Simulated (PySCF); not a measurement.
**CH₅Al₂Cl₂F: NMR shifts at several levels of theory**

How much do the NMR shifts of CH₅Al₂Cl₂F (`[CH3][Al@H-]1[Cl+][Al@@H-]([F])[Cl+]1`) depend on the level of theory, and what does each level cost?

Computed with PySCF 2.14.0, with density-fitted response routines of our own, on a single molecule in the gas phase. Atoms are numbered from 0 throughout.

### 1 Starting geometry

11 atoms, charge 0, multiplicity 1; geometry from: GFN2-xTB. The atoms were then displaced at random by about 0.01 Å, so the start is not that level's minimum.

Bonds of the start (Å): C0–Al1 1.96, Al1–Cl2 2.20, Cl2–Al3 2.21, Al3–F4 1.65, Al3–Cl5 2.21, Cl5–Al1 2.22, C0–H6 1.09, C0–H7 1.07, C0–H8 1.13, Al1–H9 1.54, Al3–H10 1.48.

### 2 Geometry optimisation at PBE0-D3(BJ)/def2-SVP

What the job is given:

```
{"job": {"xc": "PBE0", "basis": "def2-SVP", "d3": "d3bj", "grid": 1, "shake": 0.01, "kind": "geom"}, "charge": 0, "multiplicity": 1}
C     -2.125260     0.012530     0.666600
Al    -0.370040     0.848240     0.392310
Cl     1.154630    -0.147750     1.633690
Al     2.303770    -0.691350    -0.171820
F      2.507430    -2.323820    -0.322530
Cl     0.627050     0.041210    -1.415730
H     -2.518050    -0.509520    -0.208480
H     -2.190180    -0.653620     1.501560
H     -2.877420     0.831440     0.889590
H      0.090080     2.321650     0.410280
H      3.436110     0.245160    -0.311290
```

Run with:

```
OMP_NUM_THREADS=1 python probes_run.py task.json out
```

This one command runs all jobs of the session in turn.

Log:

```text
step   0  E = -1545.23600031  max force = 0.036328
step   1  E = -1545.24968170  max force = 0.006291
step   2  E = -1545.25013855  max force = 0.002396
step   3  E = -1545.25030241  max force = 0.000874
step   4  E = -1545.25035001  max force = 0.000770
step   5  E = -1545.25041541  max force = 0.001081
step   6  E = -1545.25043325  max force = 0.000824
step   7  E = -1545.25044055  max force = 0.000634
step   8  E = -1545.25043697  max force = 0.001088
step   9  E = -1545.25045038  max force = 0.000674
step  10  E = -1545.25045974  max force = 0.000400
optimisation converged
```

Wall time 2.1 min (1 thread of Arm Neoverse N1, shared host); peak memory 0.5 GiB.

The steps of the relaxation:

```
step  energy from step 0 (eV)  largest force component (eV/Å)
   0                   0.0000                          1.8681
   1                  -0.3723                          0.3235
   2                  -0.3847                          0.1232
   3                  -0.3892                          0.0449
   4                  -0.3905                          0.0396
   5                  -0.3923                          0.0556
   6                  -0.3927                          0.0424
   7                  -0.3929                          0.0326
   8                  -0.3928                          0.0559
   9                  -0.3932                          0.0347
  10                  -0.3935                          0.0206
```

Distances of close pairs at the start and the end, largest changes first:

```
   bond  before (Å)  after (Å)  change (Å)
Al1–Cl2       2.204      2.345      +0.141
Al1–Cl5       2.217      2.343      +0.126
Al3–H10       1.476      1.565      +0.089
Cl2–Al3       2.208      2.284      +0.076
Al3–Cl5       2.213      2.282      +0.069
 Al1–H9       1.544      1.578      +0.034
  C0–H8       1.134      1.102      -0.032
  C0–H7       1.070      1.102      +0.032
```

The final coordinates are the input of the step that follows.

| at the end point | value |
| --- | --- |
| rotational constants (GHz, main isotopes) | 1.987, 1.124, 0.884 |
| dipole moment (D) | 1.99 |

### 3 Nuclear shieldings: PBE0/6-31G*

What the job is given:

```
{"job": {"kind": "nmr", "xc": "PBE0", "basis": "6-31G*", "pop": true}, "charge": 0, "multiplicity": 1}
C     -2.145235     0.153613     0.588145
Al    -0.383681     0.944664     0.387024
Cl     1.156692    -0.166413     1.762505
Al     2.314666    -0.830892    -0.090502
F      2.232494    -2.491053    -0.148987
Cl     0.693311    -0.002863    -1.465648
H     -2.438064    -0.407501    -0.313930
H     -2.176505    -0.550193     1.435181
H     -2.910152     0.926869     0.765364
H      0.035821     2.465456     0.406964
H      3.664610    -0.056890    -0.259268
```

Method: GIAO PBE0/6-31G* NMR shielding, non-relativistic, gas phase.

Log:

```text
coarse grid: 11768 points
cycle   1  E = -1545.6481324194  dE =  1.955e-01  |g| = 7.252e-01  |ddm| = 2.811e+00
cycle   2  E = -1545.5130381209  dE =  1.351e-01  |g| = 1.153e+00  |ddm| = 1.570e+00
cycle   3  E = -1545.7550689680  dE = -2.420e-01  |g| = 1.112e-01  |ddm| = 9.834e-01
cycle   4  E = -1545.7577175142  dE = -2.649e-03  |g| = 3.191e-02  |ddm| = 1.294e-01
cycle   5  E = -1545.7579715349  dE = -2.540e-04  |g| = 7.258e-03  |ddm| = 3.272e-02
cycle   6  E = -1545.7579870789  dE = -1.554e-05  |g| = 1.278e-03  |ddm| = 9.618e-03
cycle   7  E = -1545.7579875893  dE = -5.104e-07  |g| = 1.944e-04  |ddm| = 1.841e-03
final grid: 96944 points
cycle   8  E = -1545.7061729452  dE = -1.052e-05  |g| = 5.196e-03  |ddm| = 1.437e-02
cycle   9  E = -1545.7061700286  dE =  2.917e-06  |g| = 6.379e-03  |ddm| = 1.021e-02
cycle  10  E = -1545.7061801172  dE = -1.009e-05  |g| = 4.668e-04  |ddm| = 5.342e-03
cycle  11  E = -1545.7061801601  dE = -4.293e-08  |g| = 1.089e-04  |ddm| = 5.011e-04
cycle  12  E = -1545.7061801618  dE = -1.660e-09  |g| = 4.307e-05  |ddm| = 1.268e-04
cycle  13  E = -1545.7061801623  dE = -4.893e-10  |g| = 4.071e-06  |ddm| = 4.718e-05
converged SCF energy = -1545.7061801623

GIAO shielding tensors (ppm)
atom      isotropic    diamagn.    paramagn.     s11        s22        s33       span
  0 C      198.966     249.604     -50.639    192.221    198.256    206.419     14.198
  1 Al     451.601     797.765    -346.164    374.559    397.366    582.879    208.319
  2 Cl     897.046    1150.227    -253.181    814.712    898.762    977.662    162.949
  3 Al     516.592     794.611    -278.018    464.095    498.028    587.655    123.560
  4 F      323.743     466.278    -142.535    262.768    311.489    396.971    134.203
  5 Cl     896.909    1150.694    -253.784    814.499    898.405    977.824    163.325
  6 H       32.077      29.601       2.475     27.117     30.957     38.157     11.040
  7 H       32.065      29.358       2.707     27.114     30.967     38.115     11.001
  8 H       32.151      28.493       3.658     27.905     28.535     40.013     12.108
  9 H       26.692      28.825      -2.133     23.261     24.087     32.727      9.467
 10 H       27.035      27.646      -0.611     23.511     23.895     33.700     10.188
```

Run time: 20 s. Hardware: 1 thread of Arm Neoverse N1, shared host; peak memory 0.58 GiB.

Shifts follow as δ = σ(reference) − σ, with reference shieldings (ppm) from runs at the same level and on the same kind of geometry: 1H TMS 31.96, 13C TMS 194.1, 19F CFCl3 198.9, 27Al AlH4- 535.8, 35Cl HCl 930. The references are single molecules in the gas phase, so shifts against H2O, NH3, PH3, H3PO4 or CFCl3 are not on the usual liquid scales and can be off by tens of ppm. Shifts against hydride references such as AlH4− lie on their own scale. Atoms listed in one row are averaged.

```
     atoms                                                       environment  σ (ppm)  δ (ppm)
        C0                                        methyl carbon bonded to Al    199.0     -4.8
        H9  hydrogen on an aluminium bonded to C, 2 Cl, in a 4-membered ring    26.69     5.27
       H10  hydrogen on an aluminium bonded to 2 Cl, F, in a 4-membered ring    27.04     4.93
H6, H7, H8                          hydrogen on a methyl carbon bonded to Al    32.10    -0.13
       Al1              aluminium bonded to C, 2 Cl, H, in a 4-membered ring    451.6     84.2
       Al3              aluminium bonded to 2 Cl, F, H, in a 4-membered ring    516.6     19.2
  Cl2, Cl5                     chlorine bonded to 2 Al, in a 4-membered ring      897       33
        F4                                             fluorine bonded to Al    323.7   -124.8
```

The run also stored atomic charges by several schemes (e):

```
   atoms  Mulliken    IAO  Hirshfeld  ESP fit
      C0     -0.80  -0.80      -0.26    -0.28
     Al1      0.58   0.80       0.40     0.59
Cl2, Cl5     -0.27  -0.26      -0.06    -0.21
     Al3      0.73   0.99       0.44     0.72
      F4     -0.45  -0.56      -0.30    -0.35
```

Mayer bond orders: C0–Al1 1.00, Al1–Cl2 0.53, Cl2–Al3 0.59, Al3–F4 0.98, Al3–Cl5 0.60, Cl5–Al1 0.53.

### 4 NMR shieldings: PBE0/6-311+G(2d,p)

The job, as its differences from that of step 3:

```diff
@@ -1,2 +1,2 @@
-{"job": {"kind": "nmr", "xc": "PBE0", "basis": "6-31G*", "pop": true}, "charge": 0, "multiplicity": 1}
+{"job": {"kind": "nmr", "xc": "PBE0", "basis": "6-311+G(2d,p)", "pop": true}, "charge": 0, "multiplicity": 1}
 C     -2.145235     0.153613     0.588145
```

With the program's defaults for keys left out, this is: GIAO PBE0/6-311+G(2d,p) NMR shielding, non-relativistic, gas phase.

Log:

```text
coarse grid: 11768 points
cycle   1  E = -1545.7444024437  dE =  1.229e-01  |g| = 7.481e-01  |ddm| = 3.005e+00
cycle   2  E = -1545.5988874919  dE =  1.455e-01  |g| = 1.215e+00  |ddm| = 1.354e+00
cycle   3  E = -1545.8451644778  dE = -2.463e-01  |g| = 1.226e-01  |ddm| = 7.813e-01
cycle   4  E = -1545.8475764199  dE = -2.412e-03  |g| = 4.776e-02  |ddm| = 1.184e-01
cycle   5  E = -1545.8480638177  dE = -4.874e-04  |g| = 8.725e-03  |ddm| = 3.974e-02
cycle   6  E = -1545.8480806211  dE = -1.680e-05  |g| = 1.872e-03  |ddm| = 1.015e-02
cycle   7  E = -1545.8480813483  dE = -7.272e-07  |g| = 5.351e-04  |ddm| = 2.538e-03
final grid: 96944 points
cycle   8  E = -1545.8724902768  dE = -3.579e-05  |g| = 5.211e-03  |ddm| = 3.042e-02
cycle   9  E = -1545.8724880025  dE =  2.274e-06  |g| = 5.973e-03  |ddm| = 8.722e-03
cycle  10  E = -1545.8724965856  dE = -8.583e-06  |g| = 4.701e-04  |ddm| = 4.550e-03
cycle  11  E = -1545.8724966312  dE = -4.554e-08  |g| = 1.488e-04  |ddm| = 5.327e-04
cycle  12  E = -1545.8724966341  dE = -2.960e-09  |g| = 6.622e-05  |ddm| = 1.223e-04
cycle  13  E = -1545.8724966348  dE = -7.117e-10  |g| = 7.848e-06  |ddm| = 4.371e-05
converged SCF energy = -1545.8724966348

GIAO shielding tensors (ppm)
atom      isotropic    diamagn.    paramagn.     s11        s22        s33       span
  0 C      193.019     247.102     -54.083    186.390    191.751    200.916     14.526
  1 Al     397.168     795.432    -398.264    307.809    338.460    545.233    237.424
  2 Cl     865.143    1147.268    -282.125    786.550    868.448    940.432    153.883
  3 Al     470.481     791.001    -320.520    416.345    444.318    550.781    134.436
  4 F      339.726     466.882    -127.155    296.306    325.397    397.476    101.170
  5 Cl     864.495    1147.839    -283.343    785.688    866.963    940.834    155.146
  6 H       31.648      30.201       1.448     27.101     30.412     37.433     10.331
  7 H       31.634      30.024       1.610     27.105     30.408     37.390     10.285
  8 H       31.714      29.517       2.197     27.712     28.113     39.317     11.605
  9 H       26.469      28.757      -2.288     23.131     24.123     32.153      9.022
 10 H       26.782      27.025      -0.243     23.478     23.787     33.082      9.604
```

It took 53 s on 1 thread of Arm Neoverse N1, shared host; peak memory 0.98 GiB.

In short: δ C0 -6.6, Al1 95.3, Al3 22.0, Cl2 83, H9 5.04, H10 4.73 ppm (means over like atoms).

### 5 Nuclear shieldings: PBE0/def2-SVP

The job, as its differences from that of step 4:

```diff
@@ -1,2 +1,2 @@
-{"job": {"kind": "nmr", "xc": "PBE0", "basis": "6-311+G(2d,p)", "pop": true}, "charge": 0, "multiplicity": 1}
+{"job": {"kind": "nmr", "xc": "PBE0", "basis": "def2-SVP", "pop": true}, "charge": 0, "multiplicity": 1}
 C     -2.145235     0.153613     0.588145
```

Level: GIAO PBE0/def2-SVP NMR shielding, non-relativistic, gas phase.

Log:

```text
coarse grid: 11768 points
cycle   1  E = -1544.9586661855  dE =  1.312e-01  |g| = 7.078e-01  |ddm| = 3.169e+00
cycle   2  E = -1544.8286932500  dE =  1.300e-01  |g| = 1.128e+00  |ddm| = 1.575e+00
cycle   3  E = -1545.0612463894  dE = -2.326e-01  |g| = 1.030e-01  |ddm| = 9.875e-01
cycle   4  E = -1545.0634220027  dE = -2.176e-03  |g| = 3.268e-02  |ddm| = 1.283e-01
cycle   5  E = -1545.0636877423  dE = -2.657e-04  |g| = 6.935e-03  |ddm| = 3.514e-02
cycle   6  E = -1545.0637009642  dE = -1.322e-05  |g| = 1.434e-03  |ddm| = 9.068e-03
cycle   7  E = -1545.0637015658  dE = -6.016e-07  |g| = 2.528e-04  |ddm| = 1.971e-03
final grid: 96944 points
cycle   8  E = -1545.2398274719  dE = -1.387e-05  |g| = 4.857e-03  |ddm| = 1.338e-02
cycle   9  E = -1545.2398252185  dE =  2.253e-06  |g| = 5.693e-03  |ddm| = 1.004e-02
cycle  10  E = -1545.2398337046  dE = -8.486e-06  |g| = 3.811e-04  |ddm| = 5.382e-03
cycle  11  E = -1545.2398337353  dE = -3.065e-08  |g| = 8.939e-05  |ddm| = 4.694e-04
cycle  12  E = -1545.2398337364  dE = -1.124e-09  |g| = 4.245e-05  |ddm| = 9.837e-05
cycle  13  E = -1545.2398337368  dE = -3.643e-10  |g| = 5.572e-06  |ddm| = 4.139e-05
converged SCF energy = -1545.2398337368

GIAO shielding tensors (ppm)
atom      isotropic    diamagn.    paramagn.     s11        s22        s33       span
  0 C      200.027     247.861     -47.834    193.235    199.774    207.073     13.838
  1 Al     435.726     796.220    -360.494    352.409    383.044    571.726    219.317
  2 Cl     911.028    1149.807    -238.779    831.943    911.505    989.637    157.693
  3 Al     500.910     793.668    -292.758    448.694    474.864    579.172    130.478
  4 F      325.796     466.360    -140.564    265.664    310.346    401.377    135.713
  5 Cl     910.682    1150.261    -239.579    831.153    910.824    990.069    158.916
  6 H       31.425      30.206       1.219     26.595     30.055     37.624     11.029
  7 H       31.414      29.772       1.643     26.606     30.052     37.585     10.979
  8 H       31.464      28.427       3.038     27.190     27.691     39.512     12.323
  9 H       26.586      29.130      -2.543     23.351     24.024     32.384      9.032
 10 H       27.010      27.725      -0.715     23.698     23.778     33.555      9.857
```

Wall time 21 s (1 thread of Arm Neoverse N1, shared host); peak memory 0.67 GiB.

Key values: δ C0 -6.3, Al1 80.4, Al3 15.2, Cl2 57, H9 4.76, H10 4.33 ppm (means over like atoms).

### 6 NMR shieldings: PBE0/def2-TZVP

The job, as its differences from that of step 5:

```diff
@@ -1,2 +1,2 @@
-{"job": {"kind": "nmr", "xc": "PBE0", "basis": "def2-SVP", "pop": true}, "charge": 0, "multiplicity": 1}
+{"job": {"kind": "nmr", "xc": "PBE0", "basis": "def2-TZVP", "pop": true}, "charge": 0, "multiplicity": 1}
 C     -2.145235     0.153613     0.588145
```

With the program's defaults for keys left out, this is: GIAO PBE0/def2-TZVP NMR shielding, non-relativistic, gas phase.

Log:

```text
coarse grid: 11768 points
cycle   1  E = -1545.7877619538  dE =  1.577e-01  |g| = 7.403e-01  |ddm| = 2.610e+00
cycle   2  E = -1545.6454910325  dE =  1.423e-01  |g| = 1.212e+00  |ddm| = 1.038e+00
cycle   3  E = -1545.8889896176  dE = -2.435e-01  |g| = 1.154e-01  |ddm| = 6.209e-01
cycle   4  E = -1545.8912809806  dE = -2.291e-03  |g| = 4.183e-02  |ddm| = 9.617e-02
cycle   5  E = -1545.8916397846  dE = -3.588e-04  |g| = 8.282e-03  |ddm| = 2.954e-02
cycle   6  E = -1545.8916548914  dE = -1.511e-05  |g| = 2.127e-03  |ddm| = 7.498e-03
cycle   7  E = -1545.8916557403  dE = -8.490e-07  |g| = 4.398e-04  |ddm| = 1.674e-03
final grid: 96944 points
cycle   8  E = -1545.8944239614  dE = -3.850e-05  |g| = 6.039e-03  |ddm| = 2.180e-02
cycle   9  E = -1545.8944217108  dE =  2.251e-06  |g| = 6.348e-03  |ddm| = 8.150e-03
cycle  10  E = -1545.8944308144  dE = -9.104e-06  |g| = 6.927e-04  |ddm| = 4.515e-03
cycle  11  E = -1545.8944309098  dE = -9.543e-08  |g| = 1.798e-04  |ddm| = 5.346e-04
cycle  12  E = -1545.8944309148  dE = -4.981e-09  |g| = 7.098e-05  |ddm| = 1.291e-04
cycle  13  E = -1545.8944309155  dE = -7.522e-10  |g| = 1.249e-05  |ddm| = 3.669e-05
converged SCF energy = -1545.8944309155

GIAO shielding tensors (ppm)
atom      isotropic    diamagn.    paramagn.     s11        s22        s33       span
  0 C      193.300     245.829     -52.528    186.746    192.126    201.029     14.282
  1 Al     398.670     797.965    -399.295    310.518    339.394    546.097    235.579
  2 Cl     861.054    1149.543    -288.488    775.621    869.998    937.544    161.923
  3 Al     471.688     796.599    -324.911    416.251    446.150    552.662    136.411
  4 F      328.340     460.654    -132.314    275.042    311.003    398.975    123.933
  5 Cl     860.495    1150.234    -289.738    774.843    868.777    937.866    163.023
  6 H       31.627      29.703       1.924     27.115     30.374     37.392     10.277
  7 H       31.615      29.448       2.166     27.125     30.373     37.345     10.220
  8 H       31.652      28.557       3.095     27.737     28.002     39.216     11.480
  9 H       26.384      28.934      -2.550     23.009     24.033     32.110      9.101
 10 H       26.717      27.853      -1.136     23.371     23.692     33.088      9.717
```

Wall time 60 s (1 thread of Arm Neoverse N1, shared host); peak memory 0.99 GiB.

In short: δ C0 -6.6, Al1 89.8, Al3 16.7, Cl2 72, H9 5.10, H10 4.76 ppm (means over like atoms).

### 7 Shielding tensors: PBE0/cc-pVDZ

The job, as its differences from that of step 6:

```diff
@@ -1,2 +1,2 @@
-{"job": {"kind": "nmr", "xc": "PBE0", "basis": "def2-TZVP", "pop": true}, "charge": 0, "multiplicity": 1}
+{"job": {"kind": "nmr", "xc": "PBE0", "basis": "cc-pVDZ", "pop": true}, "charge": 0, "multiplicity": 1}
 C     -2.145235     0.153613     0.588145
```

Level: GIAO PBE0/cc-pVDZ NMR shielding, non-relativistic, gas phase.

Log:

```text
coarse grid: 11768 points
cycle   1  E = -1545.6520598153  dE =  2.366e-01  |g| = 7.123e-01  |ddm| = 5.754e+00
cycle   2  E = -1545.5106379103  dE =  1.414e-01  |g| = 1.161e+00  |ddm| = 3.119e+00
cycle   3  E = -1545.7564052345  dE = -2.458e-01  |g| = 1.086e-01  |ddm| = 1.775e+00
cycle   4  E = -1545.7589176119  dE = -2.512e-03  |g| = 3.317e-02  |ddm| = 2.552e-01
cycle   5  E = -1545.7591905269  dE = -2.729e-04  |g| = 7.140e-03  |ddm| = 6.722e-02
cycle   6  E = -1545.7592049527  dE = -1.443e-05  |g| = 1.520e-03  |ddm| = 1.895e-02
cycle   7  E = -1545.7592056316  dE = -6.789e-07  |g| = 2.913e-04  |ddm| = 3.706e-03
final grid: 96944 points
cycle   8  E = -1545.7857907307  dE = -1.199e-05  |g| = 5.035e-03  |ddm| = 3.677e-02
cycle   9  E = -1545.7857879888  dE =  2.742e-06  |g| = 6.045e-03  |ddm| = 1.995e-02
cycle  10  E = -1545.7857975306  dE = -9.542e-06  |g| = 3.933e-04  |ddm| = 1.082e-02
cycle  11  E = -1545.7857975623  dE = -3.167e-08  |g| = 1.133e-04  |ddm| = 8.675e-04
cycle  12  E = -1545.7857975641  dE = -1.848e-09  |g| = 4.353e-05  |ddm| = 2.408e-04
cycle  13  E = -1545.7857975646  dE = -4.325e-10  |g| = 5.702e-06  |ddm| = 8.585e-05
converged SCF energy = -1545.7857975646

GIAO shielding tensors (ppm)
atom      isotropic    diamagn.    paramagn.     s11        s22        s33       span
  0 C      202.297     243.486     -41.189    196.005    201.526    209.359     13.354
  1 Al     457.364     799.049    -341.686    381.213    412.147    578.732    197.519
  2 Cl     893.722    1150.710    -256.989    806.894    901.454    972.817    165.923
  3 Al     519.270     796.739    -277.469    474.660    499.654    583.495    108.835
  4 F      326.616     468.894    -142.278    265.353    321.346    393.148    127.795
  5 Cl     893.558    1151.265    -257.707    806.333    900.847    973.494    167.161
  6 H       31.304      29.065       2.239     26.513     29.992     37.407     10.894
  7 H       31.291      28.683       2.608     26.514     29.991     37.367     10.853
  8 H       31.371      27.520       3.851     27.135     27.724     39.255     12.120
  9 H       26.463      29.166      -2.703     22.979     23.967     32.444      9.464
 10 H       26.932      28.326      -1.394     23.460     23.721     33.615     10.155
```

It took 23 s on 1 thread of Arm Neoverse N1, shared host; peak memory 0.68 GiB.

This run: δ C0 -5.5, Al1 81.2, Al3 19.3, Cl2 67, H9 4.83, H10 4.36 ppm (means over like atoms).

### 8 Nuclear shieldings: PBE0/cc-pVTZ

The job, as its differences from that of step 7:

```diff
@@ -1,2 +1,2 @@
-{"job": {"kind": "nmr", "xc": "PBE0", "basis": "cc-pVDZ", "pop": true}, "charge": 0, "multiplicity": 1}
+{"job": {"kind": "nmr", "xc": "PBE0", "basis": "cc-pVTZ", "pop": true}, "charge": 0, "multiplicity": 1}
 C     -2.145235     0.153613     0.588145
```

With the program's defaults for keys left out, this is: GIAO PBE0/cc-pVTZ NMR shielding, non-relativistic, gas phase.

Log:

```text
coarse grid: 11768 points
cycle   1  E = -1545.7730202356  dE =  1.734e-01  |g| = 7.395e-01  |ddm| = 5.946e+00
cycle   2  E = -1545.6317880408  dE =  1.412e-01  |g| = 1.213e+00  |ddm| = 2.263e+00
cycle   3  E = -1545.8747757332  dE = -2.430e-01  |g| = 1.142e-01  |ddm| = 1.276e+00
cycle   4  E = -1545.8771013748  dE = -2.326e-03  |g| = 3.860e-02  |ddm| = 2.068e-01
cycle   5  E = -1545.8774133981  dE = -3.120e-04  |g| = 8.470e-03  |ddm| = 6.693e-02
cycle   6  E = -1545.8774301194  dE = -1.672e-05  |g| = 1.769e-03  |ddm| = 1.536e-02
cycle   7  E = -1545.8774307861  dE = -6.668e-07  |g| = 4.777e-04  |ddm| = 3.202e-03
final grid: 96944 points
cycle   8  E = -1545.9024392193  dE = -4.191e-05  |g| = 5.424e-03  |ddm| = 5.740e-02
cycle   9  E = -1545.9024368853  dE =  2.334e-06  |g| = 6.141e-03  |ddm| = 1.906e-02
cycle  10  E = -1545.9024461375  dE = -9.252e-06  |g| = 4.191e-04  |ddm| = 1.033e-02
cycle  11  E = -1545.9024461788  dE = -4.126e-08  |g| = 1.171e-04  |ddm| = 8.292e-04
cycle  12  E = -1545.9024461819  dE = -3.069e-09  |g| = 1.899e-05  |ddm| = 1.917e-04
cycle  13  E = -1545.9024461820  dE = -9.368e-11  |g| = 8.257e-06  |ddm| = 4.271e-05
converged SCF energy = -1545.9024461820

GIAO shielding tensors (ppm)
atom      isotropic    diamagn.    paramagn.     s11        s22        s33       span
  0 C      194.272     239.883     -45.611    187.842    193.547    201.428     13.586
  1 Al     401.158     802.320    -401.162    313.252    346.028    544.196    230.944
  2 Cl     879.086    1149.213    -270.127    794.750    887.116    955.393    160.643
  3 Al     472.035     799.595    -327.560    421.463    446.717    547.924    126.461
  4 F      330.151     461.532    -131.381    275.247    317.688    397.518    122.271
  5 Cl     878.521    1149.921    -271.400    794.013    886.103    955.447    161.434
  6 H       31.404      28.888       2.516     26.763     30.065     37.384     10.621
  7 H       31.390      28.728       2.662     26.768     30.066     37.336     10.568
  8 H       31.409      28.236       3.172     27.327     27.700     39.199     11.872
  9 H       26.408      29.101      -2.693     23.068     24.051     32.105      9.037
 10 H       26.743      28.070      -1.327     23.365     23.722     33.142      9.777
```

It took 72 s on 1 thread of Arm Neoverse N1, shared host; peak memory 1.1 GiB.

Key values: δ C0 -7.0, Al1 91.5, Al3 20.6, Cl2 74, H9 4.88, H10 4.55 ppm (means over like atoms).

[end of part 1 of 2]
